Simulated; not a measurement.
# Ru3W: from a guess to a relaxed structure, part 2 of 3

Aim: relax a trial structure of Ru3W and see where it ends.

DFT PBE, scalar-relativistic, plane waves, PAW. The steps go on from the part before.

### 3 Coarse relaxation

Input file input.yaml:

```yaml
crystal:
  lattice:
    - [4.01022427, 0.0, 0.0]
    - [-2.00511213, 3.47295609, 0.0]
    - [0.0, 0.0, 4.22839163]
  atoms:
    - { symbol: Ru, position: [0.33333333, 0.66666667, 0.13114187] }
    - { symbol: Ru, position: [0.66666667, 0.33333333, 0.09062102] }
    - { symbol: Ru, position: [0.33333333, 0.66666667, 0.68546124] }
    - { symbol: W, position: [0.0, 0.0, 0.62617191] }
basis:
  ecutwfc: 420
kpoints:
  mp_grid: { grid: [6, 6, 4] }
hamiltonian:
  xc: pbe
scf:
  occupations: { method: gaussian, width: 0.1 }
  lower_state_search: "off"
output:
  forces: true
  stress: true
  eigenvalues: true
relax:
  adjacent_minimum: "off"
  f_tol: 0.04
  max_steps: 70
  cell: { stress_tol: 0.4 }
```

Started as:

```console
$ dft run input.yaml --threads 1 --pin off --max-ram 2560MiB --backend cpu --events-out ev --progress --plain --runs-dir out
```

Log:

```text
Warning: RAYON_NUM_THREADS=1 ignored (pool sized by the plan → 1); use --threads N
Engine: dft, x86_64-unknown-linux-gnu
Pseudopotentials: kind: paw
Pseudopotential: Ru, paw, valence charge 16, recommended cutoff 420 eV (normal), Ru.paw
Pseudopotential: W, paw, valence charge 14, recommended cutoff 420 eV (normal), W.paw
Functional definition: PBE
  parameter kappa = 0.804
  parameter beta = 0.06672455060314922
  exchange = pbe_x(kappa = kappa, mu = beta*pi^2/3)
  correlation = pbe_c(beta = beta)
Crystal: 4 atoms, lattice volume = 58.890 Å³
Basis set: ecut = 420 eV, 1143 PW (Γ), exchange–correlation on 54×54×60 points (8 copies of the dense FFT grid, shifted against one another)
Bands: 38, of which v1, the nominal top of the filled ones, is band 31 counted from 1 (30 counted from 0)
Symmetry: 6 space group operations
Space group: P3m1 (ITA 156), of the structure as read, at distance tolerance 3.9e-5 Å
k-points: 24 of 144 (time reversal used)
Non-local potential: Ru, projectors of the file, l = 0: 3, l = 1: 2, l = 2: 2, l = 3: 1
Non-local potential: W, projectors of the file, l = 0: 3, l = 1: 2, l = 2: 2, l = 3: 1
PAW form: soft (Blöchl's): semilocal exchange-correlation on the pseudo side does not see the compensation charge
PAW one-centre angular grid: Ru, 590 points (default); XC on 64 Gauss nodes
PAW one-centre angular grid: W, 590 points (default); XC on 64 Gauss nodes
Initial density: superposition of atomic densities (neutral atoms: chi_scale 0, normalization atom), corrected by the library's trained network
Initial wavefunctions: pseudopotential atomic-orbital guess
Functional: x = pbe(κ = 0.804, μ = 0.2195149727645171), c = pbe(β = 0.06672455060314922)
SCF iter   1: F=—  HF=-28011.591496 eV  |F-HF|=—  |Δ(HF+E_count)|=         —  Δρ=1.27e-2  dr2=3.94e-2  ethr=1.77e-3  ⟨swp⟩=5.2  Hψ=3344  notcnv=0
preconditioner: auto → Kerker (q_TF=auto, 2.752 Å⁻¹)  [metal: Δε(μ)=0.013 eV  Ē_g=5.833 eV  σ=0.100 eV  W_gap=0.08  n_scr=20 (ndim 8)  ℏωp=26.5 eV  f_vac=0.000  D(μ)=3.76/eV (n_scr^D=28)]
SCF iter   2: F=—  HF=-28011.580501 eV  |F-HF|=—  |Δ(HF+E_count)|=   1.10e-2  Δρ=7.03e-3  dr2=1.37e-2  ethr=6.35e-5  ⟨swp⟩=1.1  Hψ=1107  notcnv=0
SCF iter   3: F=—  HF=-28011.578198 eV  |F-HF|=—  |Δ(HF+E_count)|=   2.30e-3  Δρ=8.75e-4  dr2=4.81e-4  ethr=2.21e-5  ⟨swp⟩=2.0  Hψ=1538  notcnv=0
SCF iter   4: F=—  HF=-28011.578118 eV  |F-HF|=—  |Δ(HF+E_count)|=   8.02e-5  Δρ=2.15e-4  dr2=3.87e-5  ethr=7.77e-7  ⟨swp⟩=2.2  Hψ=1189  notcnv=0
SCF iter   5: F=—  HF=-28011.578100 eV  |F-HF|=—  |Δ(HF+E_count)|=   1.78e-5  Δρ=7.37e-5  dr2=5.35e-6  ethr=6.24e-8  ⟨swp⟩=2.2  Hψ=1206  notcnv=0
SCF iter   6: F=—  HF=-28011.578099 eV  |F-HF|=—  |Δ(HF+E_count)|=   8.68e-7  Δρ=2.61e-5  dr2=3.45e-7  ethr=8.63e-9  ⟨swp⟩=2.0  Hψ=1181  notcnv=0
SCF iter   7: F=-28011.578099 eV  HF=-28011.578099 eV  |F-HF|=1.35e-8  |Δ(HF+E_count)|=   1.67e-8  Δρ=6.65e-6  dr2=3.32e-8  ethr=1.61e-10  ⟨swp⟩=8.4  Hψ=3641  notcnv=0
SCF 1 converged in 7 iterations: F = -28011.578099 eV  dr2 = 3.32e-8
relax step   1: F+E_penalty+E_count = -28011.57809886 eV  Δ(F+E_penalty+E_count) = +0.000e0 eV  max|allowed force component| = 1.539e1 eV/Å  Δτ_max = 0.0000 Å  P = +76.930 GPa  Ω = 58.890 Å³  (7 SCF iters, dr2 threshold 1.00e-7 eV, accepted)
Crystal: 4 atoms, lattice volume = 65.616 Å³
Basis set: ecut = 420 eV, 1263 PW (Γ), exchange–correlation on 54×54×60 points (8 copies of the dense FFT grid, shifted against one another)
Initial density: handed on by an earlier stage of this run
Initial wavefunctions: those handed on with the density
iter 1 solved again at ethr=1.04e-3 eV; its pass at ethr=3.10e-3 eV (dr2=6.42e-1 eV) is discarded
SCF iter   1: F=—  HF=-28015.366603 eV  |F-HF|=—  |Δ(HF+E_count)|=         —  Δρ=2.98e-2  dr2=6.41e-1  ethr=1.04e-3  ⟨swp⟩=1.0  Hψ=4621  notcnv=0
preconditioner: auto → Kerker (q_TF=auto, 2.703 Å⁻¹)  [metal: Δε(μ)=0.020 eV  Ē_g=4.979 eV  σ=0.100 eV  W_gap=0.11  n_scr=20 (ndim 8)  ℏωp=25.1 eV  f_vac=0.000  D(μ)=4.38/eV (n_scr^D=52)]
SCF iter   2: F=—  HF=-28015.310073 eV  |F-HF|=—  |Δ(HF+E_count)|=   5.65e-2  Δρ=1.50e-2  dr2=1.91e-1  ethr=1.03e-3  ⟨swp⟩=2.0  Hψ=1022  notcnv=0
SCF iter   3: F=—  HF=-28015.284505 eV  |F-HF|=—  |Δ(HF+E_count)|=   2.56e-2  Δρ=2.18e-3  dr2=4.69e-3  ethr=3.08e-4  ⟨swp⟩=2.0  Hψ=1415  notcnv=0
SCF iter   4: F=—  HF=-28015.283683 eV  |F-HF|=—  |Δ(HF+E_count)|=   8.22e-4  Δρ=4.94e-4  dr2=2.84e-4  ethr=7.56e-6  ⟨swp⟩=2.1  Hψ=1275  notcnv=0
SCF iter   5: F=—  HF=-28015.283672 eV  |F-HF|=—  |Δ(HF+E_count)|=   1.07e-5  Δρ=1.75e-4  dr2=3.10e-5  ethr=4.58e-7  ⟨swp⟩=2.1  Hψ=1394  notcnv=0
SCF iter   6: F=—  HF=-28015.283666 eV  |F-HF|=—  |Δ(HF+E_count)|=   6.16e-6  Δρ=5.20e-5  dr2=1.89e-6  ethr=5.00e-8  ⟨swp⟩=2.0  Hψ=1447  notcnv=0
SCF iter   7: F=-28015.283666 eV  HF=-28015.283666 eV  |F-HF|=6.08e-8  |Δ(HF+E_count)|=   1.84e-7  Δρ=1.27e-5  dr2=1.77e-7  ethr=6.45e-10  ⟨swp⟩=5.3  Hψ=3601  notcnv=0
SCF 2 converged in 7 iterations: F = -28015.283666 eV  dr2 = 1.77e-7
relax step   2: F+E_penalty+E_count = -28015.28366573 eV  Δ(F+E_penalty+E_count) = -3.706e0 eV  max|allowed force component| = 2.582e0 eV/Å  Δτ_max = 0.1210 Å  P = +22.676 GPa  Ω = 65.616 Å³  energy of the carried Pulay correction = -4.366e-3 eV  (7 SCF iters, dr2 threshold 4.00e-7 eV, accepted)
Crystal: 4 atoms, lattice volume = 68.300 Å³
Basis set: ecut = 420 eV, 1305 PW (Γ), exchange–correlation on 54×54×60 points (8 copies of the dense FFT grid, shifted against one another)
iter 1 solved again at ethr=4.44e-4 eV; its pass at ethr=3.10e-3 eV (dr2=2.75e-1 eV) is discarded
SCF iter   1: F=—  HF=-28016.344661 eV  |F-HF|=—  |Δ(HF+E_count)|=         —  Δρ=2.77e-2  dr2=2.81e-1  ethr=4.44e-4  ⟨swp⟩=1.0  Hψ=3976  notcnv=0
preconditioner: auto → Kerker (q_TF=auto, 2.685 Å⁻¹)  [metal: Δε(μ)=0.025 eV  Ē_g=4.691 eV  σ=0.100 eV  W_gap=0.14  n_scr=20 (ndim 8)  ℏωp=24.6 eV  f_vac=0.000  D(μ)=2.95/eV (n_scr^D=22)]
SCF iter   2: F=—  HF=-28016.306407 eV  |F-HF|=—  |Δ(HF+E_count)|=   3.83e-2  Δρ=1.53e-2  dr2=9.37e-2  ethr=4.44e-4  ⟨swp⟩=1.1  Hψ=915  notcnv=0
SCF iter   3: F=—  HF=-28016.289628 eV  |F-HF|=—  |Δ(HF+E_count)|=   1.68e-2  Δρ=2.24e-3  dr2=3.42e-3  ethr=1.51e-4  ⟨swp⟩=2.2  Hψ=1521  notcnv=0
SCF iter   4: F=—  HF=-28016.289327 eV  |F-HF|=—  |Δ(HF+E_count)|=   3.02e-4  Δρ=4.78e-4  dr2=2.35e-4  ethr=5.51e-6  ⟨swp⟩=2.0  Hψ=1259  notcnv=0
SCF iter   5: F=—  HF=-28016.289335 eV  |F-HF|=—  |Δ(HF+E_count)|=   8.78e-6  Δρ=1.64e-4  dr2=2.82e-5  ethr=3.79e-7  ⟨swp⟩=2.1  Hψ=1592  notcnv=0
SCF iter   6: F=—  HF=-28016.289332 eV  |F-HF|=—  |Δ(HF+E_count)|=   3.89e-6  Δρ=5.05e-5  dr2=1.85e-6  ethr=4.55e-8  ⟨swp⟩=2.0  Hψ=1251  notcnv=0
SCF iter   7: F=-28016.289331 eV  HF=-28016.289331 eV  |F-HF|=4.20e-8  |Δ(HF+E_count)|=   5.10e-8  Δρ=1.62e-5  dr2=2.10e-7  ethr=6.45e-10  ⟨swp⟩=5.7  Hψ=3733  notcnv=0
SCF 3 converged in 7 iterations: F = -28016.289331 eV  dr2 = 2.10e-7
relax step   3: F+E_penalty+E_count = -28016.28933145 eV  Δ(F+E_penalty+E_count) = -1.006e0 eV  max|allowed force component| = 7.605e-1 eV/Å  Δτ_max = 0.1951 Å  P = +8.311 GPa  Ω = 68.300 Å³  energy of the carried Pulay correction = -5.979e-3 eV  (7 SCF iters, dr2 threshold 4.00e-7 eV, accepted)
[... from here on, the SCF cycles and remarks between the steps are left out ...]
relax step   4: F+E_penalty+E_count = -28016.63250735 eV  Δ(F+E_penalty+E_count) = -3.432e-1 eV  max|allowed force component| = 1.139e0 eV/Å  Δτ_max = 0.1923 Å  P = +1.129 GPa  Ω = 69.348 Å³  energy of the carried Pulay correction = -6.592e-3 eV  (7 SCF iters, dr2 threshold 4.00e-7 eV, accepted)
relax step   5: F+E_penalty+E_count = -28016.86699164 eV  Δ(F+E_penalty+E_count) = -2.345e-1 eV  max|allowed force component| = 6.929e-1 eV/Å  Δτ_max = 0.1015 Å  P = -2.447 GPa  Ω = 70.233 Å³  energy of the carried Pulay correction = -7.101e-3 eV  (7 SCF iters, dr2 threshold 4.00e-7 eV, accepted)
relax step   6: F+E_penalty+E_count = -28017.14124217 eV  Δ(F+E_penalty+E_count) = -2.743e-1 eV  max|allowed force component| = 2.306e0 eV/Å  Δτ_max = 0.1771 Å  P = +0.466 GPa  Ω = 69.334 Å³  energy of the carried Pulay correction = -6.584e-3 eV  (7 SCF iters, dr2 threshold 4.00e-7 eV, accepted)
relax step   7: F+E_penalty+E_count = -28017.08308008 eV  Δ(F+E_penalty+E_count) = +5.816e-2 eV  max|allowed force component| = 1.696e0 eV/Å  Δτ_max = 0.1948 Å  P = +2.273 GPa  Ω = 68.811 Å³  energy of the carried Pulay correction = -6.279e-3 eV  (7 SCF iters, dr2 threshold 4.00e-7 eV, rejected (line search))
relax step   8: F+E_penalty+E_count = -28017.29180958 eV  Δ(F+E_penalty+E_count) = -1.506e-1 eV  max|allowed force component| = 5.848e-1 eV/Å  Δτ_max = 0.0938 Å  P = -3.943 GPa  Ω = 69.572 Å³  energy of the carried Pulay correction = -6.721e-3 eV  (9 SCF iters, accepted)
relax step   9: F+E_penalty+E_count = -28017.33190220 eV  Δ(F+E_penalty+E_count) = -4.009e-2 eV  max|allowed force component| = 4.153e-1 eV/Å  Δτ_max = 0.0614 Å  P = +0.136 GPa  Ω = 68.698 Å³  energy of the carried Pulay correction = -6.213e-3 eV  (6 SCF iters, dr2 threshold 4.00e-7 eV, accepted)
relax step  10: F+E_penalty+E_count = -28017.34373495 eV  Δ(F+E_penalty+E_count) = -1.183e-2 eV  max|allowed force component| = 9.713e-2 eV/Å  Δτ_max = 0.0384 Å  P = +0.041 GPa  Ω = 68.469 Å³  energy of the carried Pulay correction = -6.079e-3 eV  (6 SCF iters, dr2 threshold 4.00e-7 eV, accepted)
relax step  11: F+E_penalty+E_count = -28017.34449858 eV  Δ(F+E_penalty+E_count) = -7.636e-4 eV  max|allowed force component| = 1.570e-2 eV/Å  Δτ_max = 0.0080 Å  P = -0.114 GPa  Ω = 68.578 Å³  energy of the carried Pulay correction = -6.143e-3 eV  (6 SCF iters, dr2 threshold 4.00e-7 eV, accepted)
relax step  12: F+E_penalty+E_count = -28017.44258088 eV  Δ(F+E_penalty+E_count) = -9.808e-2 eV  max|allowed force component| = 5.200e-2 eV/Å  Δτ_max = 0.0000 Å  P = +2.144 GPa  Ω = 68.578 Å³  stress off target by 5.67e0 GPa  SCF on the basis re-selected at this cell (its energy is not comparable with the rows above)  (6 SCF iters)
relax step  13: F+E_penalty+E_count = -28017.47261222 eV  Δ(F+E_penalty+E_count) = -3.003e-2 eV  max|allowed force component| = 1.570e-1 eV/Å  Δτ_max = 0.0061 Å  P = -0.612 GPa  Ω = 69.570 Å³  energy of the carried Pulay correction = -3.989e-4 eV  (6 SCF iters, dr2 threshold 4.00e-7 eV, accepted)
relax step  14: F+E_penalty+E_count = -28017.47496109 eV  Δ(F+E_penalty+E_count) = -2.349e-3 eV  max|allowed force component| = 9.733e-2 eV/Å  Δτ_max = 0.0174 Å  P = +0.434 GPa  Ω = 69.407 Å³  energy of the carried Pulay correction = -3.102e-4 eV  (6 SCF iters, dr2 threshold 4.00e-7 eV, accepted)
relax step  15: F+E_penalty+E_count = -28017.47577689 eV  Δ(F+E_penalty+E_count) = -8.158e-4 eV  max|allowed force component| = 7.593e-3 eV/Å  Δτ_max = 0.0056 Å  P = +0.012 GPa  Ω = 69.487 Å³  energy of the carried Pulay correction = -3.503e-4 eV  (6 SCF iters, dr2 threshold 4.00e-7 eV, accepted)
iter 1 solved again at ethr=1.76e-8 eV; its pass at ethr=3.10e-3 eV (dr2=1.09e-5 eV) is discarded
SCF iter   1: F=—  HF=-28017.476020 eV  |F-HF|=—  |Δ(HF+E_count)|=         —  Δρ=1.27e-4  dr2=7.00e-7  ethr=1.76e-8  ⟨swp⟩=3.3  Hψ=6204  notcnv=0
preconditioner: auto → Kerker (q_TF=auto, 2.677 Å⁻¹)  [metal: Δε(μ)=0.008 eV  Ē_g=4.561 eV  σ=0.100 eV  W_gap=0.04  n_scr=22 (ndim 8)  ℏωp=24.4 eV  f_vac=0.000  D(μ)=2.72/eV (n_scr^D=22)]
SCF iter   2: F=—  HF=-28017.476051 eV  |F-HF|=—  |Δ(HF+E_count)|=   3.11e-5  Δρ=6.40e-5  dr2=1.62e-7  ethr=1.13e-9  ⟨swp⟩=1.0  Hψ=912  notcnv=0
iter 3 did not close the SCF: its close was put off for the readings that it lacked (scf_convergence_deferred on its scf_iter line)
SCF iter   3: F=-28017.476060 eV  HF=-28017.476060 eV  |F-HF|=2.45e-8  |Δ(HF+E_count)|=   9.13e-6  Δρ=4.17e-6  dr2=2.20e-9  ethr=2.61e-10  ⟨swp⟩=2.5  Hψ=1656  notcnv=0
iter 4 did not close the SCF: its close was put off for the readings that it lacked (scf_convergence_deferred on its scf_iter line)
SCF iter   4: F=-28017.476060 eV  HF=-28017.476060 eV  |F-HF|=3.64e-12  |Δ(HF+E_count)|=   2.49e-8  Δρ=3.67e-7  dr2=5.79e-11  ethr=3.55e-12  ⟨swp⟩=2.2  Hψ=1390  notcnv=0
iter 5 did not close the SCF: its close was put off for the readings that it lacked (scf_convergence_deferred on its scf_iter line)
SCF iter   5: F=-28017.476060 eV  HF=-28017.476060 eV  |F-HF|=0.00e0  |Δ(HF+E_count)|=  3.64e-12  Δρ=9.91e-8  dr2=1.26e-11  ethr=1.00e-12  ⟨swp⟩=1.0  Hψ=912  notcnv=0
iter 6 did not close the SCF: its close was put off for the readings that it lacked (scf_convergence_deferred on its scf_iter line)
SCF iter   6: F=-28017.476060 eV  HF=-28017.476060 eV  |F-HF|=7.28e-12  |Δ(HF+E_count)|=  3.64e-12  Δρ=3.02e-8  dr2=1.50e-12  ethr=1.00e-12  ⟨swp⟩=1.0  Hψ=912  notcnv=0
SCF iter   7: F=-28017.476060 eV  HF=-28017.476060 eV  |F-HF|=3.64e-12  |Δ(HF+E_count)|=  7.28e-12  Δρ=1.07e-8  dr2=1.21e-13  ethr=1.00e-12  ⟨swp⟩=1.9  Hψ=1992  notcnv=0
SCF 16 converged in 7 iterations: F = -28017.476060 eV  dr2 = 1.21e-13
relax step  16: F+E_penalty+E_count = -28017.47606042 eV  Δ(F+E_penalty+E_count) = -2.835e-4 eV  max|allowed force component| = 7.533e-3 eV/Å  Δτ_max = 0.0000 Å  P = +0.000 GPa  Ω = 69.487 Å³  stress off target by 2.71e-3 GPa  SCF on the basis re-selected at this cell (its energy is not comparable with the rows above)  (7 SCF iters)
basis re-selected at this cell: Δ(F+E_penalty+E_count) = -2.835e-4 eV, ΔP = -0.012 GPa vs the last step (what re-selecting the basis moved, of the pressure what is left beyond the Pulay correction that the steps carried, after the strain that the cell walked since its last selection, with what the two solves' SCF thresholds leave and, on support functions, any second-order correction that the steps lacked; it is no measure of the basis error at this ecutwfc). This SCF's stress stands 2.71e-3 GPa from its target on what of the cell is left free (relax.cell.stress_tol is 4.00e-1 GPa) and its largest allowed force component is 7.53e-3 eV/Å (relax.f_tol is 4.00e-2 eV/Å): within both
SCF converged after 7 iterations
Free energy (F): -28017.476060 eV
Harris-Foulkes:  -28017.476060 eV  (|F-HF|=3.64e-12)
Internal energy: -28017.462441 eV  (E = F + TS)
E sigma→0 (E₀):  -28017.469251 eV
Entropy (-TS):   -0.013619 eV (-3.405 meV/atom)
Fermi energy:    18.142232 eV
--- Per-component energies (eV) ---
  E_band       = -547.392936
  E_kinetic    = 1989.946267
  E_local      = -5810.480745  (includes V_loc(G=0)·N_el)
  E_nonlocal   = 1035.293314
  E_hartree    = 1990.830644
  E_xc         = -834.325141
  E_vxc        = -950.704921  (∫ρ·V_xc dr)
  E_paw        = -18946.633097  (= ΣΔE_a)
  E_vpaw       = -793.107511  (= ΣTr[D̂ρ^β])
  E_aug_tail   = -0.000637  (compensation charges beyond the density's cutoff)
  E_ewald      = -7442.093048
  E_smearing   = -0.013619  (= −TS)
  E_closure    = -0.000000  (closes the sum)
  Σ components = -28017.476060   (vs F -28017.476060, Δ=0.00e0)
--- Forces (eV/Å), atoms counted from 1 ---
  atom   1  Ru     0.00000000    -0.00000000    -0.00402384
  atom   2  Ru    -0.00000000    -0.00000000     0.00167257
  atom   3  Ru     0.00000000     0.00000000    -0.00518228
  atom   4  W      0.00000000     0.00000000     0.00753337
  max |Σ_I F_I| component: 1.71e-7 eV/Å
--- Stress (GPa, compression-positive) ---
        0.001754       0.000000      -0.000000
        0.000000       0.001754      -0.000000
       -0.000000      -0.000000      -0.002705
  P = ⅓ Tr σ = 0.0003 GPa (0.003 kbar)
--- Band table (eV; the first three rows and the last of 24) ---
  k-point 0: bands = ["-56.0657", "-55.0248", "-54.5465", "-54.1768", "-25.3841", "-25.3841", "-25.0681", "-24.5056", "-24.3490", "-24.3490", "-24.2267", "-24.2267", "-24.1458", "-20.2797", "-20.2255", "-20.2255", "10.9784", "13.2395", "13.2395", "13.5738", "13.9700", "13.9700", "14.4909", "15.5607", "15.5607", "15.9045", "15.9045", "16.0956", "17.6395", "17.6395", "18.0217", "18.6218", "18.6218", "20.0689", "20.0689", "20.6050", "21.2385", "21.2385"]
  k-point 1: bands = ["-56.0656", "-55.0243", "-54.5466", "-54.1774", "-25.3831", "-25.3831", "-25.0088", "-24.5091", "-24.3531", "-24.3531", "-24.2237", "-24.2237", "-24.2068", "-20.2805", "-20.2255", "-20.2255", "11.4115", "13.4795", "13.4795", "13.7653", "14.0836", "14.0836", "14.3348", "15.2310", "15.2310", "15.5048", "15.5048", "15.6574", "17.7268", "17.7636", "17.7636", "18.7830", "18.7830", "19.6318", "20.2814", "20.2814", "21.2220", "21.2220"]
  k-point 2: bands = ["-56.0655", "-55.0238", "-54.5466", "-54.1781", "-25.3821", "-25.3821", "-24.9375", "-24.5162", "-24.3572", "-24.3572", "-24.2761", "-24.2208", "-24.2208", "-20.2812", "-20.2255", "-20.2255", "12.2387", "13.0649", "13.8439", "13.8439", "14.3482", "14.3482", "14.6960", "14.6960", "14.7498", "15.0745", "15.0745", "15.3657", "17.1964", "17.9288", "17.9288", "18.8521", "18.8521", "19.0276", "20.5177", "20.5177", "21.2002", "21.2002"]
  k-point 23: bands = ["-56.0570", "-54.9326", "-54.6419", "-54.1867", "-25.5311", "-25.1517", "-25.1279", "-24.5310", "-24.3888", "-24.3111", "-24.2475", "-24.2323", "-24.1747", "-20.2486", "-20.2396", "-20.2079", "12.9794", "14.0320", "14.1023", "14.2183", "14.4531", "14.9596", "14.9786", "14.9971", "15.3496", "16.0311", "16.2140", "16.3094", "16.6821", "16.8242", "17.6443", "17.9000", "18.9135", "19.1428", "19.9895", "20.0689", "21.1072", "21.8958"]
--- Relaxed structure (14 steps of the walk, 13 accepted, 2 SCFs on fresh bases) ---
  F+E_penalty+E_count = -28017.47606042 eV   max|allowed force component| = 7.533e-3 eV/Å   (the final SCF, on the basis selected at the relaxed cell)
  cell:  # Å, volume = 69.4870 Å³
    - [3.897905925108469, -2.8058992576704377e-9, -5.67858248836703e-17]
    - [-1.9489529601242548, 3.3756855541087676, 2.839291244183516e-17]
    - [-5.987513180499704e-17, 4.310099013720817e-26, 5.2809279492332895]
  atoms:
    - { symbol: Ru, position: [0.33333333333333326, 0.6666666666666667, 0.21195546804695364] }
    - { symbol: Ru, position: [0.6666666666666665, 0.33333333333333337, 0.0768064462175343] }
    - { symbol: Ru, position: [0.33333333333333326, 0.6666666666666667, 0.7224889522808688] }
    - { symbol: W, position: [-7.623598540974269e-17, 5.3198186527690367e-17, 0.5221451734546427] }
```

Run time: 52 s. Hardware: 1 thread of Intel Xeon Platinum 8488C (Sapphire Rapids), shared host; peak memory 0.42 GiB.

The steps of the relaxation:

```
step  energy from step 1 (eV/cell)  largest force component (eV/Å)  pressure (GPa)  volume (Å³)
   1                        0.0000                         15.3897           76.93        58.89
   2                       -3.7056                          2.5815           22.68        65.62
   3                       -4.7112                          0.7605            8.31        68.30
   4                       -5.0544                          1.1386            1.13        69.35
   5                       -5.2889                          0.6929           -2.45        70.23
   6                       -5.5631                          2.3058            0.47        69.33
   7                       -5.5050                          1.6964            2.27        68.81
   8                       -5.7137                          0.5848           -3.94        69.57
   9                       -5.7538                          0.4153            0.14        68.70
  10                       -5.7656                          0.0971            0.04        68.47
  11                       -5.7664                          0.0157           -0.11        68.58
  12                       -5.8645                          0.0520            2.14        68.58
  13                       -5.8945                          0.1570           -0.61        69.57
  14                       -5.8969                          0.0973            0.43        69.41
  15                       -5.8977                          0.0076            0.01        69.49
  16                       -5.8980                          0.0075            0.00        69.49
```

Step 1 is the start. Steps 12, 16 each repeat the geometry before them on a plane-wave basis chosen anew, so the energy can jump there without any move. Step 7 was tried and not accepted.

|  | before | after | change |
| --- | --- | --- | --- |
| a (Å) | 4.010 | 3.898 | -2.8 % |
| b (Å) | 4.010 | 3.898 | -2.8 % |
| c (Å) | 4.228 | 5.281 | +24.9 % |
| volume (Å³/atom) | 14.72 | 17.37 | +18.0 % |
| shortest distance (Å) | 1.885 | 2.361 | +25.3 % |
| space group (0.01 Å) | P3m1 | P3m1 | same |

Forces and stress were held to the start's 6 operations: a distortion of lower symmetry was not tested.

[end of part 2 of 3]
